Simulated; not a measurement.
# CuF3: a trial structure relaxed, part 2 of 3

Aim: relax CuF3 from this start, Cu3Pd type (P4/mmm, No. 123), and see where it ends.

DFT PBE, scalar-relativistic, plane waves, PAW. Earlier steps stand in the parts before.

### Step 4. Relaxing cell and atoms

input.yaml

```yaml
crystal:
  lattice:
    - [3.5888636473, 0.0, 0.0]
    - [0.0, 3.5888636473, 0.0]
    - [0.0, 0.0, 3.0702088205]
  atoms:
    - { symbol: Cu, position: [0.0, 0.0, 0.0], spin: 0.73 }
    - { symbol: F, position: [0.0, 0.5, 0.5], spin: 0.5 }
    - { symbol: F, position: [0.5, 0.0, 0.5], spin: 0.5 }
    - { symbol: F, position: [0.5, 0.5, 0.0], spin: 0.5 }
basis:
  ecutwfc: 420
kpoints:
  mp_grid: { grid: [14, 14, 16] }
hamiltonian:
  xc: pbe
scf:
  occupations: { method: gaussian, width: 0.1 }
output:
  forces: true
  stress: true
  eigenvalues: true
  populations: true
  write_density: true
  write_potential: true
  elf: true
  volumetric_format: npy
magnetization:
  spin_polarized: true
relax:
  adjacent_minimum: "off"
  f_tol: 0.01
  max_steps: 80
  cell: { stress_tol: 0.05 }
```

Command:

```console
$ dft run input.yaml --threads 1 --pin off --max-ram 2560MiB --backend cpu --events-out ev --progress --plain --runs-dir out
```

What it wrote:

```text
Warning: RAYON_NUM_THREADS=1 ignored (pool sized by the plan → 1); use --threads N
Engine: dft, aarch64-unknown-linux-gnu
Pseudopotentials: kind: paw
Pseudopotential: Cu, paw, valence charge 19, recommended cutoff 420 eV (normal), Cu.paw
Pseudopotential: F, paw, valence charge 7, recommended cutoff 420 eV (normal), F.paw
Functional definition: PBE
  parameter kappa = 0.804
  parameter beta = 0.06672455060314922
  exchange = pbe_x(kappa = kappa, mu = beta*pi^2/3)
  correlation = pbe_c(beta = beta)
Crystal: 4 atoms, lattice volume = 39.544 Å³
Basis set: ecut = 420 eV, 759 PW (Γ), exchange–correlation on 48×48×48 points (8 copies of the dense FFT grid, shifted against one another)
Bands: 26, of which v1, the nominal top of the filled ones, is band 20 counted from 1 (19 counted from 0)
Symmetry: 16 space group operations
Space group: P4/mmm (ITA 123), of the structure as read, at distance tolerance 3.4e-5 Å
Magnetic group: BNS 123.339 (UNI 999), of the structure as read, at distance tolerance 3.4e-5 Å
k-points: 324 of 3136
Non-local potential: Cu, projectors of the file, l = 0: 3, l = 1: 2, l = 2: 3, l = 3: 1
Non-local potential: F, projectors of the file, l = 0: 2, l = 1: 2, l = 2: 1
PAW form: soft (Blöchl's): semilocal exchange-correlation on the pseudo side does not see the compensation charge
PAW one-centre angular grid: Cu, 590 points (default); XC on 64 Gauss nodes
PAW one-centre angular grid: F, 110 points (default); XC on 64 Gauss nodes
Initial density: superposition of atomic densities (chi_scale 0.1, normalization cell, long waves kept (reshape's long-wave potential 0.07 eV rms))
Starting moments: Σ|m| = 2.23 μB on 4 of 4 sites
Initial wavefunctions: pseudopotential atomic-orbital guess
Functional: x = pbe(κ = 0.804, μ = 0.2195149727645171), c = pbe(β = 0.06672455060314922)
SCF iter   1: F=—  HF=-9053.237276 eV  |F-HF|=—  |Δ(HF+E_count)|=         —  Δρ=2.22e-1 (↑1.00e-1 ↓2.22e-1)  dr2=3.40e1  dr2_m=1.76e0  M=1.592 μB ∫|m|=1.687 μB  β_m=0.30  ethr=3.10e-3  ⟨swp⟩=5.1  Hψ=63175  notcnv=0
preconditioner: auto → Kerker (q_TF=auto, 2.734 Å⁻¹)  [metal: Δε(μ)=0.003 eV  Ē_g=16.994 eV  σ=0.100 eV  W_gap=0.02  n_scr=18 (ndim 8)  ℏωp=33.4 eV  f_vac=0.001  D(μ)=3.25/eV (n_scr^D=30)]
spin=Collinear: Kerker preconditioning applied to the charge; magnetization (m = ρ↑ − ρ↓) channel mixes plain (no charge-response kernel on spin).
SCF iter   2: F=—  HF=-9045.932360 eV  |F-HF|=—  |Δ(HF+E_count)|=    7.30e0  Δρ=1.28e-1 (↑4.08e-2 ↓1.28e-1)  dr2=1.09e1  dr2_m=1.05e0  M=2.000 μB ∫|m|=2.074 μB  β_m=0.30  ethr=3.10e-3  ⟨swp⟩=3.4  Hψ=41772  notcnv=0  defer=665
SCF iter   3: F=—  HF=-9043.933470 eV  |F-HF|=—  |Δ(HF+E_count)|=    2.00e0  Δρ=1.77e-1 (↑3.59e-2 ↓1.77e-1)  dr2=8.81e0  dr2_m=2.19e0  M=1.965 μB ∫|m|=2.034 μB  β_m=0.30  ethr=3.10e-3  ⟨swp⟩=3.2  Hψ=37410  notcnv=0  defer=677
SCF iter   4: F=—  HF=-9044.617799 eV  |F-HF|=—  |Δ(HF+E_count)|=   6.84e-1  Δρ=1.27e-1 (↑2.16e-2 ↓1.27e-1)  dr2=8.41e0  dr2_m=1.31e0  M=1.999 μB ∫|m|=2.076 μB  β_m=0.30  ethr=3.10e-3  ⟨swp⟩=2.8  Hψ=39392  notcnv=0  defer=649
SCF iter   5: F=—  HF=-9044.013291 eV  |F-HF|=—  |Δ(HF+E_count)|=   6.05e-1  Δρ=9.50e-2 (↑2.26e-2 ↓9.50e-2)  dr2=6.05e0  dr2_m=5.97e-1  M=2.000 μB ∫|m|=2.078 μB  β_m=0.30  ethr=3.10e-3  ⟨swp⟩=2.0  Hψ=24541  notcnv=0  defer=668
SCF iter   6: F=—  HF=-9044.052670 eV  |F-HF|=—  |Δ(HF+E_count)|=   3.94e-2  Δρ=2.12e-1 (↑2.08e-2 ↓2.12e-1)  dr2=1.59e1  dr2_m=3.49e0  M=1.660 μB ∫|m|=1.792 μB  β_m=0.30  ethr=3.10e-3  ⟨swp⟩=3.0  Hψ=25592  notcnv=0  defer=669
SCF iter   7: F=—  HF=-9043.796731 eV  |F-HF|=—  |Δ(HF+E_count)|=   2.56e-1  Δρ=1.12e-1 (↑1.07e-2 ↓1.12e-1)  dr2=4.53e0  dr2_m=1.03e0  M=2.000 μB ∫|m|=2.065 μB  β_m=0.30  ethr=3.10e-3  ⟨swp⟩=2.0  Hψ=28568  notcnv=0  defer=650
SCF iter   8: F=—  HF=-9044.015847 eV  |F-HF|=—  |Δ(HF+E_count)|=   2.19e-1  Δρ=1.46e-1 (↑1.94e-2 ↓1.46e-1)  dr2=9.30e0  dr2_m=1.46e0  M=2.000 μB ∫|m|=2.076 μB  β_m=0.30  ethr=3.10e-3  ⟨swp⟩=2.0  Hψ=20991  notcnv=0  defer=650
SCF iter   9: F=—  HF=-9043.704470 eV  |F-HF|=—  |Δ(HF+E_count)|=   3.11e-1  Δρ=9.39e-2 (↑2.19e-2 ↓9.39e-2)  dr2=1.99e0  dr2_m=1.21e0  M=1.997 μB ∫|m|=2.055 μB  β_m=0.30  ethr=3.10e-3  ⟨swp⟩=2.0  Hψ=24502  notcnv=0  defer=649
SCF iter  10: F=—  HF=-9044.260250 eV  |F-HF|=—  |Δ(HF+E_count)|=   5.56e-1  Δρ=1.47e-1 (↑4.17e-3 ↓1.47e-1)  dr2=8.22e0  dr2_m=1.86e0  M=1.981 μB ∫|m|=2.067 μB  β_m=0.30  ethr=3.10e-3  ⟨swp⟩=2.0  Hψ=23493  notcnv=0  defer=648
SCF iter  11: F=—  HF=-9044.064472 eV  |F-HF|=—  |Δ(HF+E_count)|=   1.96e-1  Δρ=1.13e-1 (↑1.86e-2 ↓1.13e-1)  dr2=6.16e0  dr2_m=8.10e-1  M=2.000 μB ∫|m|=2.082 μB  β_m=0.30  ethr=3.10e-3  ⟨swp⟩=1.6  Hψ=18359  notcnv=0  defer=648
SCF iter  12: F=—  HF=-9043.943746 eV  |F-HF|=—  |Δ(HF+E_count)|=   1.21e-1  Δρ=9.04e-2 (↑2.90e-2 ↓9.04e-2)  dr2=5.10e0  dr2_m=3.46e-1  M=2.000 μB ∫|m|=2.082 μB  β_m=0.30  ethr=3.10e-3  ⟨swp⟩=1.1  Hψ=20392  notcnv=0  defer=648
SCF iter  13: F=—  HF=-9043.595616 eV  |F-HF|=—  |Δ(HF+E_count)|=   3.48e-1  Δρ=2.90e-2 (↑2.90e-2 ↓2.14e-2)  dr2=6.28e-2  dr2_m=2.16e-1  M=2.000 μB ∫|m|=2.075 μB  β_m=0.30  ethr=3.10e-3  ⟨swp⟩=2.0  Hψ=19714  notcnv=0  defer=649
Mixer restart at iter 13: flushing history
spin-set hold released at iteration 13 (site moments contracting): the magnetisation degrees of freedom join the quasi-Newton model from the next iteration; the mixer history was flushed
SCF iter  14: F=—  HF=-9043.640986 eV  |F-HF|=—  |Δ(HF+E_count)|=   4.54e-2  Δρ=6.51e-2 (↑1.90e-2 ↓6.51e-2)  dr2=6.77e-1  dr2_m=6.38e-1  M=2.000 μB ∫|m|=2.080 μB  β_m=0.30  ethr=1.57e-4  ⟨swp⟩=2.1  Hψ=26781  notcnv=0  defer=649
SCF iter  15: F=—  HF=-9043.651983 eV  |F-HF|=—  |Δ(HF+E_count)|=   1.10e-2  Δρ=1.92e-2 (↑1.92e-2 ↓1.63e-2)  dr2=3.96e-1  dr2_m=5.07e-3  M=2.000 μB ∫|m|=2.074 μB  β_m=0.14  ethr=1.57e-4  ⟨swp⟩=2.2  Hψ=27579  notcnv=0  defer=648
SCF iter  16: F=—  HF=-9043.646169 eV  |F-HF|=—  |Δ(HF+E_count)|=   5.81e-3  Δρ=1.21e-2 (↑1.21e-2 ↓5.21e-3)  dr2=4.81e-2  dr2_m=1.63e-2  M=2.000 μB ∫|m|=2.075 μB  β_m=0.28  ethr=1.57e-4  ⟨swp⟩=1.1  Hψ=21331  notcnv=0  defer=648
SCF iter  17: F=—  HF=-9043.652879 eV  |F-HF|=—  |Δ(HF+E_count)|=   6.71e-3  Δρ=3.21e-3 (↑2.14e-3 ↓3.21e-3)  dr2=1.56e-3  dr2_m=2.00e-3  M=2.000 μB ∫|m|=2.075 μB  β_m=0.42  ethr=1.20e-4  ⟨swp⟩=1.1  Hψ=16240  notcnv=0  defer=648
SCF iter  18: F=—  HF=-9043.653296 eV  |F-HF|=—  |Δ(HF+E_count)|=   4.18e-4  Δρ=2.15e-3 (↑6.90e-4 ↓2.15e-3)  dr2=1.36e-3  dr2_m=3.34e-4  M=2.000 μB ∫|m|=2.076 μB  β_m=0.71  ethr=3.91e-6  ⟨swp⟩=2.2  Hψ=24998  notcnv=0  defer=648
SCF iter  19: F=—  HF=-9043.653644 eV  |F-HF|=—  |Δ(HF+E_count)|=   3.47e-4  Δρ=3.64e-3 (↑4.08e-4 ↓3.64e-3)  dr2=4.83e-3  dr2_m=1.00e-3  M=2.000 μB ∫|m|=2.076 μB  β_m=0.85  ethr=3.39e-6  ⟨swp⟩=1.0  Hψ=16218  notcnv=0  defer=648  recentre
SCF iter  20: F=—  HF=-9043.653447 eV  |F-HF|=—  |Δ(HF+E_count)|=   1.97e-4  Δρ=4.54e-4 (↑1.29e-4 ↓4.54e-4)  dr2=7.21e-5  dr2_m=1.49e-5  M=2.000 μB ∫|m|=2.077 μB  β_m=0.76  ethr=3.39e-6  ⟨swp⟩=1.0  Hψ=16231  notcnv=0  defer=648
SCF iter  21: F=—  HF=-9043.653534 eV  |F-HF|=—  |Δ(HF+E_count)|=   8.74e-5  Δρ=1.88e-4 (↑2.33e-5 ↓1.88e-4)  dr2=1.16e-5  dr2_m=3.38e-6  M=2.000 μB ∫|m|=2.077 μB  β_m=0.88  ethr=1.80e-7  ⟨swp⟩=1.5  Hψ=19916  notcnv=0  defer=648
SCF iter  22: F=—  HF=-9043.653535 eV  |F-HF|=—  |Δ(HF+E_count)|=   2.90e-7  Δρ=5.78e-5 (↑2.26e-5 ↓5.78e-5)  dr2=1.38e-6  dr2_m=2.12e-7  M=2.000 μB ∫|m|=2.077 μB  β_m=0.88  ethr=2.91e-8  ⟨swp⟩=1.0  Hψ=16210  notcnv=0  defer=648
SCF iter  23: F=—  HF=-9043.653535 eV  |F-HF|=—  |Δ(HF+E_count)|=   1.01e-7  Δρ=3.33e-5 (↑3.25e-6 ↓3.33e-5)  dr2=3.95e-7  dr2_m=1.01e-7  M=2.000 μB ∫|m|=2.077 μB  β_m=0.89  ethr=3.46e-9  ⟨swp⟩=2.5  Hψ=25179  notcnv=0  defer=648
SCF iter  24: F=—  HF=-9043.653535 eV  |F-HF|=—  |Δ(HF+E_count)|=  4.97e-10  Δρ=1.66e-5 (↑4.13e-6 ↓1.66e-5)  dr2=1.35e-7  dr2_m=1.64e-8  M=2.000 μB ∫|m|=2.077 μB  β_m=0.67  ethr=9.87e-10  ⟨swp⟩=1.0  Hψ=16211  notcnv=0  defer=648
iter 25 did not close the SCF: its close was put off until two iterations running show no level that it waits for move by more than its bar (scf_convergence_deferred on its scf_iter line)
SCF iter  25: F=-9043.653535 eV  HF=-9043.653535 eV  |F-HF|=4.05e-9  |Δ(HF+E_count)|=   1.11e-8  Δρ=3.70e-6 (↑1.49e-6 ↓3.70e-6)  dr2=6.37e-9  dr2_m=8.76e-10  M=2.000 μB ∫|m|=2.077 μB  β_m=0.77  ethr=2.50e-10  ⟨swp⟩=11.3  Hψ=97089  notcnv=0
iter 26 did not close the SCF: its close was put off until two iterations running show no level that it waits for move by more than its bar (scf_convergence_deferred on its scf_iter line)
SCF iter  26: F=-9043.653535 eV  HF=-9043.653535 eV  |F-HF|=3.62e-9  |Δ(HF+E_count)|=  6.48e-10  Δρ=3.45e-6 (↑7.76e-7 ↓3.45e-6)  dr2=5.13e-9  dr2_m=9.01e-10  M=2.000 μB ∫|m|=2.077 μB  β_m=0.88  ethr=1.59e-11  ⟨swp⟩=4.7  Hψ=76940  notcnv=0
SCF iter  27: F=-9043.653535 eV  HF=-9043.653535 eV  |F-HF|=2.43e-9  |Δ(HF+E_count)|=  2.82e-10  Δρ=2.62e-6 (↑2.64e-7 ↓2.62e-6)  dr2=2.65e-9  dr2_m=5.61e-10  M=2.000 μB ∫|m|=2.077 μB  ethr=1.28e-11  ⟨swp⟩=4.4  Hψ=74127  notcnv=0
SCF 1 converged in 27 iterations: F = -9043.653535 eV  dr2 = 2.65e-9
relax step   1: F+E_penalty+E_count = -9043.65353453 eV  Δ(F+E_penalty+E_count) = +0.000e0 eV  max|allowed force component| = 1.333e-28 eV/Å  Δτ_max = 0.0000 Å  P = +0.219 GPa  Ω = 39.544 Å³  (27 SCF iters, dr2 threshold 1.00e-7 eV, accepted)
[... 19 lines left out ...]
relax step   2: F+E_penalty+E_count = -9043.65334509 eV  Δ(F+E_penalty+E_count) = +1.894e-4 eV  max|allowed force component| = 3.155e-30 eV/Å  Δτ_max = 0.0000 Å  P = +0.069 GPa  Ω = 39.601 Å³  energy of the carried Pulay correction = -4.137e-4 eV  (9 SCF iters, dr2 threshold 3.41e-7 eV, accepted)
[... 16 lines left out ...]
relax step   3: F+E_penalty+E_count = -9043.65321238 eV  Δ(F+E_penalty+E_count) = +1.327e-4 eV  max|allowed force component| = 2.051e-29 eV/Å  Δτ_max = 0.0000 Å  P = +0.006 GPa  Ω = 39.625 Å³  energy of the carried Pulay correction = -6.203e-4 eV  (11 SCF iters, dr2 threshold 5.56e-8 eV, accepted)
[... 16 lines left out ...]
relax step   4: F+E_penalty+E_count = -9043.65394612 eV  Δ(F+E_penalty+E_count) = -7.337e-4 eV  max|allowed force component| = 2.682e-29 eV/Å  Δτ_max = 0.0000 Å  P = +0.040 GPa  Ω = 39.625 Å³  stress off target by 7.10e-2 GPa  SCF on the basis re-selected at this cell (its energy is not comparable with the rows above)  (10 SCF iters)
[... 15 lines left out ...]
relax step   5: F+E_penalty+E_count = -9043.65383646 eV  Δ(F+E_penalty+E_count) = +1.097e-4 eV  max|allowed force component| = 1.075e-29 eV/Å  Δτ_max = 0.0000 Å  P = +0.002 GPa  Ω = 39.641 Å³  energy of the carried Pulay correction = -1.221e-4 eV  (9 SCF iters, dr2 threshold 1.26e-8 eV, accepted)
[... 11 lines left out ...]
relax step   6: F+E_penalty+E_count = -9043.65393529 eV  Δ(F+E_penalty+E_count) = -9.883e-5 eV  max|allowed force component| = 1.045e-29 eV/Å  Δτ_max = 0.0000 Å  P = +0.005 GPa  Ω = 39.641 Å³  stress off target by 1.17e-2 GPa  SCF on the basis re-selected at this cell (its energy is not comparable with the rows above)  (7 SCF iters)
basis re-selected at this cell: Δ(F+E_penalty+E_count) = -9.883e-5 eV, ΔP = +0.003 GPa vs the last step (what re-selecting the basis moved, of the pressure what is left beyond the Pulay correction that the steps carried, after the strain that the cell walked since its last selection, with what the two solves' SCF thresholds leave and, on support functions, any second-order correction that the steps lacked; it is no measure of the basis error at this ecutwfc). This SCF's stress stands 1.17e-2 GPa from its target on what of the cell is left free (relax.cell.stress_tol is 5.00e-2 GPa) and its largest allowed force component is 1.05e-29 eV/Å (relax.f_tol is 1.00e-2 eV/Å): within both
SCF converged after 7 iterations
Magnetization: 2.0000 μB (21.0000 up, 19.0000 down)
Absolute magnetization: 2.0763 μB (∫|ρ↑−ρ↓|, with the PAW one-centre terms)
Spin contamination: 0.0036 ħ² per cell (⟨S²⟩ above its minimum at these occupations)
Per-site moments (μB) at R_I (Å): [(0.660397987866441, 0.9742244092948834), (0.37762362615255424, 0.9742244092948834), (0.3776236261525544, 0.9742244092948834), (0.6140941501323905, 0.9742244092948834)]
Free energy (F): -9043.653935 eV
Harris-Foulkes:  -9043.653935 eV  (|F-HF|=3.64e-12)
Internal energy: -9043.629618 eV  (E = F + TS)
E sigma→0 (E₀):  -9043.641777 eV
Entropy (-TS):   -0.024317 eV (-6.079 meV/atom)
Fermi energy:    5.669972 eV
--- Per-component energies (eV) ---
  E_band       = -589.778386
  E_kinetic    = 905.161633
  E_local      = -6155.983569  (includes V_loc(G=0)·N_el)
  E_nonlocal   = 619.795282
  E_hartree    = 2555.646372
  E_xc         = -321.861441
  E_vxc        = -412.916045  (∫ρ·V_xc dr)
  E_paw        = -2267.859311  (= ΣΔE_a)
  E_vpaw       = -657.134900  (= ΣTr[D̂ρ^β])
  E_aug_tail   = 0.006515  (compensation charges beyond the density's cutoff)
  E_ewald      = -4378.535099
  E_smearing   = -0.024317  (= −TS)
  E_closure    = 0.000000  (closes the sum)
  Σ components = -9043.653935   (vs F -9043.653935, Δ=0.00e0)
--- Forces (eV/Å), atoms counted from 1 ---
  atom   1  Cu     0.00000000    -0.00000000     0.00000000
  atom   2  F      0.00000000    -0.00000000     0.00000000
  atom   3  F      0.00000000     0.00000000     0.00000000
  atom   4  F      0.00000000     0.00000000     0.00000000
  max |Σ_I F_I| component: 2.30e-29 eV/Å
--- Stress (GPa, compression-positive) ---
        0.011721       0.000000       0.000000
        0.000000       0.011721       0.000000
        0.000000       0.000000      -0.009171
  P = ⅓ Tr σ = 0.0048 GPa (0.048 kbar)
--- Band table (eV; the first three rows and the last of 648) ---
  k-point 0 ↑: bands = ["-106.1990", "-63.6129", "-63.5457", "-63.5457", "-16.9748", "-15.2943", "-14.8631", "1.0297", "1.0297", "1.7539", "3.3916", "3.3916", "3.5102", "3.7721", "3.9436", "3.9784", "3.9784", "4.2060", "4.4957", "4.9739", "4.9739", "8.3082", "20.3026", "20.3026", "21.4888", "22.1475"]
[... 3 lines left out ...]
--- Relaxed structure (4 steps of the walk, 4 accepted, 2 SCFs on fresh bases) ---
  F+E_penalty+E_count = -9043.65393529 eV   max|allowed force component| = 1.045e-29 eV/Å   (the final SCF, on the basis selected at the relaxed cell)
  cell:  # Å, volume = 39.6409 Å³
    - [3.601295247685486, 5.071971938533653e-35, 0.0]
    - [5.071971938533653e-35, 3.601295247685486, 0.0]
    - [0.0, 0.0, 3.0565079533791826]
  atoms:
    - { symbol: Cu, position: [-2.1119742400367982e-35, 4.343172832333738e-36, 0.0] }
    - { symbol: F, position: [-1.3992484419102362e-35, 0.5, 0.49999999999999994] }
    - { symbol: F, position: [0.5, 5.699186069578213e-37, 0.49999999999999994] }
    - { symbol: F, position: [0.5, 0.5, 0.0] }
--- Löwdin populations: 4 sites ---
  site symbol       q [e]    m [muB]
     0     Cu     17.7393     0.6079
     1      F      7.4248     0.3907
     2      F      7.4248     0.3907
     3      F      7.2899     0.6154
  spilling = 0.003029 (of n_electrons = 40.000000)
```

Run time: 4.8 min. Hardware: 1 thread of Arm Neoverse V2, shared host; peak memory 0.7 GiB.

Relaxation path:

```
step  energy from step 1 (eV/cell)  largest force component (eV/Å)  pressure (GPa)  volume (Å³)
   1                        0.0000                          0.0000            0.22        39.54
   2                        0.0002                          0.0000            0.07        39.60
   3                        0.0003                          0.0000            0.01        39.63
   4                       -0.0004                          0.0000            0.04        39.63
   5                       -0.0003                          0.0000            0.00        39.64
   6                       -0.0004                          0.0000            0.00        39.64
```

Step 1 is the start. Steps 4, 6 each repeat the geometry before them on a plane-wave basis chosen anew, so the energy can jump there without any move.

|  | before | after | change |
| --- | --- | --- | --- |
| a (Å) | 3.589 | 3.601 | +0.3 % |
| b (Å) | 3.589 | 3.601 | +0.3 % |
| c (Å) | 3.070 | 3.057 | -0.4 % |
| volume (Å³/atom) | 9.89 | 9.91 | +0.2 % |
| shortest distance (Å) | 2.361 | 2.362 | 0.0 % |
| space group (0.01 Å) | P4/mmm | P4/mmm | same |

Forces and stress were held to the start's 16 operations: a distortion of lower symmetry was not tested.

By site:

```tsv
atom	moment in the atom's sphere (μB)	Löwdin electrons
Cu1	0.66	17.74
F2	0.38	7.42
F3	0.38	7.42
F4	0.61	7.29
```

Density in a lattice plane of the grid's cell (edges 3.60 and 3.06 Å, at 0.000 of the third edge), which holds Cu and F.

Values in e/Å³, 10 rows by 12 columns:
```
30.70 14.65  2.51  0.40  0.13  0.11  0.11  0.11  0.13  0.40  2.51 14.65
 4.24  2.47  0.69  0.24  0.21  0.31  0.38  0.31  0.21  0.24  0.69  2.47
 0.55  0.38  0.22  0.24  0.56  1.33  1.91  1.33  0.56  0.24  0.22  0.38
 0.12  0.12  0.15  0.35  1.47  5.13  7.97  5.13  1.47  0.35  0.15  0.12
 0.06  0.08  0.14  0.44  2.28  8.67 13.35  8.67  2.28  0.44  0.14  0.08
 0.12  0.12  0.15  0.35  1.47  5.13  7.97  5.13  1.47  0.35  0.15  0.12
 0.55  0.38  0.22  0.24  0.56  1.33  1.91  1.33  0.56  0.24  0.22  0.38
 4.24  2.47  0.69  0.24  0.21  0.31  0.38  0.31  0.21  0.24  0.69  2.47
30.70 14.65  2.51  0.40  0.13  0.11  0.11  0.11  0.13  0.40  2.51 14.65
70.38 31.48  4.39  0.57  0.12  0.07  0.06  0.07  0.12  0.57  4.39 31.48
```
Columns run along the first of these edges and rows up along the second, over one cell in 12 and 10 even steps from the bottom left corner. Atoms in the plane (fractional): Cu at (1.00, 0.00), F at (0.50, 0.50).

ELF in the same plane.

Values, 10 rows by 12 columns:
```
0.69 0.47 0.21 0.10 0.05 0.07 0.09 0.07 0.05 0.10 0.21 0.47
0.29 0.22 0.13 0.07 0.17 0.40 0.48 0.40 0.17 0.07 0.13 0.22
0.15 0.11 0.07 0.17 0.56 0.76 0.78 0.76 0.56 0.17 0.07 0.11
0.06 0.06 0.09 0.41 0.76 0.77 0.69 0.77 0.76 0.41 0.09 0.06
0.05 0.05 0.12 0.53 0.79 0.69 0.48 0.69 0.79 0.53 0.12 0.05
0.06 0.06 0.09 0.41 0.76 0.77 0.69 0.77 0.76 0.41 0.09 0.06
0.15 0.11 0.07 0.17 0.56 0.76 0.78 0.76 0.56 0.17 0.07 0.11
0.29 0.22 0.13 0.07 0.17 0.40 0.48 0.40 0.17 0.07 0.13 0.22
0.69 0.47 0.21 0.10 0.05 0.07 0.09 0.07 0.05 0.10 0.21 0.47
0.92 0.69 0.27 0.12 0.05 0.03 0.02 0.03 0.05 0.12 0.27 0.69
```
Columns run along the first of these edges and rows up along the second, over one cell in 12 and 10 even steps from the bottom left corner. Atoms in the plane (fractional): Cu at (1.00, 0.00), F at (0.50, 0.50).

Both are smooth fields of the valence electrons: close to the nuclei they are not physical.

Spin density (up less down) in a lattice plane of the grid's cell (edges 3.60 and 3.06 Å, at 0.000 of the third edge), which holds Cu and F.

Values in e/Å³, 10 rows by 12 columns:
```
 1.19  0.62  0.14  0.02  0.00  0.00  0.00  0.00  0.00  0.02  0.14  0.62
 0.05  0.08  0.04  0.00  0.00  0.01  0.02  0.01  0.00  0.00  0.04  0.08
-0.01  0.00  0.00  0.00  0.01  0.07  0.12  0.07  0.01  0.00  0.00  0.00
-0.01  0.00  0.00  0.00  0.05  0.29  0.60  0.29  0.05  0.00  0.00  0.00
-0.01  0.00  0.00  0.01  0.08  0.38  0.84  0.38  0.08  0.01  0.00  0.00
-0.01  0.00  0.00  0.00  0.05  0.29  0.60  0.29  0.05  0.00  0.00  0.00
-0.01  0.00  0.00  0.00  0.01  0.07  0.12  0.07  0.01  0.00  0.00  0.00
 0.05  0.08  0.04  0.00  0.00  0.01  0.02  0.01  0.00  0.00  0.04  0.08
 1.19  0.62  0.14  0.02  0.00  0.00  0.00  0.00  0.00  0.02  0.14  0.62
 2.97  1.29  0.18  0.02  0.00  0.00  0.00  0.00  0.00  0.02  0.18  1.29
```
Columns run along the first of these edges and rows up along the second, over one cell in 12 and 10 even steps from the bottom left corner. Atoms in the plane (fractional): Cu at (1.00, 0.00), F at (0.50, 0.50).

The highest ELF values outside the cores: 0.82 in the shell around F, 0.6 Å from F.

(Part 2 of 3 ends here.)
